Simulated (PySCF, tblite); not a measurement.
# C₈H₁₀BN: geometry, infrared bands and NMR shifts

Wanted: the infrared bands and NMR shifts of C₈H₁₀BN (`C#CC#CB(N)C1CCC1`), by calculation.

The runs use tblite 0.8.0 and PySCF 2.14.0, with density-fitted response routines of our own; the level of theory stands in each step. All values are computed, except where a source is named. Atoms are numbered from 0 throughout.

**1. The starting structure**

20 atoms, charge 0, multiplicity 1; geometry from: force field or distance geometry start.

Bonds of the start (Å): C0–C1 1.22, C1–C2 1.40, C2–C3 1.22, C3–B4 1.55, B4–N5 1.54, B4–C6 1.57, C6–C7 1.49, C7–C8 1.52, C8–C9 1.50, C9–C6 1.52, C0–H10 1.05, N5–H11 1.05, N5–H12 1.04, C6–H13 1.11, C7–H14 1.12, C7–H15 1.10, C8–H16 1.09, C8–H17 1.11, C9–H18 1.11, C9–H19 1.12.

**2. Optimising the geometry with GFN2-xTB**

Job settings and geometry (Å):

```
{"job": {"kind": "relax", "xc": "GFN2-xTB", "basis": "xTB"}, "charge": 0, "multiplicity": 1}
C      4.182900     1.484900     2.380000
C      3.374600     1.077200     1.559100
C      2.456400     0.563200     0.635400
C      1.641700     0.130200    -0.161600
B      0.595100    -0.463900    -1.140900
N      0.437700    -1.991200    -1.174600
C     -0.728500     0.371200    -1.297300
C     -1.924600    -0.515500    -1.346400
C     -2.255600    -0.179000     0.101500
C     -1.290400     0.959900    -0.015800
H      4.869800     1.839000     3.091400
H      0.049400    -2.347900    -0.269800
H      1.351600    -2.425200    -1.396900
H     -0.672400     1.174300    -2.065700
H     -2.678000    -0.110200    -2.073400
H     -1.749800    -1.603600    -1.406600
H     -2.014700    -0.935400     0.851700
H     -3.332800     0.076300     0.169400
H     -1.742600     1.964600    -0.126500
H     -0.574900     0.941600     0.839200
```

Started as:

```sh
> OMP_NUM_THREADS=1 python probes_run.py task.json out
```

The driver reads the jobs from task.json and runs them one after another.

**Question.** This job is followed by: GFN2-xTB harmonic vibrations, gas phase; GIAO PBE0/pcSseg-1 NMR shielding, non-relativistic, gas phase. What will the session give for the following? strongest single infrared mode (GFN2-xTB); zero-point energy (GFN2-xTB); 13C shifts against TMS (PBE0/pcSseg-1, means over atoms taken as alike); 1H shifts against TMS (PBE0/pcSseg-1, means over atoms taken as alike); 11B shifts against BF3·OEt2 (PBE0/pcSseg-1); 15N shifts against NH3 (PBE0/pcSseg-1).

As calculated:

| quantity | value |
| --- | --- |
| strongest single infrared mode (GFN2-xTB) | 610 cm⁻¹, 204 km/mol |
| zero-point energy (GFN2-xTB) | 99.4 kcal/mol |
| 13C shifts against TMS (PBE0/pcSseg-1, means over atoms taken as alike) | 101.8, 86.5, 78.7, 74.1, 27.7, 25.8, 20.5 ppm |
| 1H shifts against TMS (PBE0/pcSseg-1, means over atoms taken as alike) | 4.08, 2.22, 2.21, 2.13, 2.12, 1.89, 1.72 ppm |
| 11B shifts against BF3·OEt2 (PBE0/pcSseg-1) | 34.6 ppm |
| 15N shifts against NH3 (PBE0/pcSseg-1) | 113.6 ppm |

Relaxing lowered the energy by 1.729 eV in 142 steps; the close pair that moved most is B4–N5, from 1.536 to 1.387 Å. All 54 modes are real, so the xTB geometry is a minimum. The strongest single mode, at 610 cm⁻¹, is carried by H11, N5, H12, B4. Unscaled tight-binding wavenumbers are off by several per cent, some by more. Its intensities can rank the bands wrongly. At PBE0/pcSseg-1: The largest span, 315 ppm, is at C3, where the paramagnetic term is -159 ppm.

Wall time with 20 atoms in the input: PBE0/pcSseg-1 NMR shielding in PySCF, 1.9 min, on one thread of Intel Xeon at 2.5 GHz. The hosts were shared, so the times are rough.
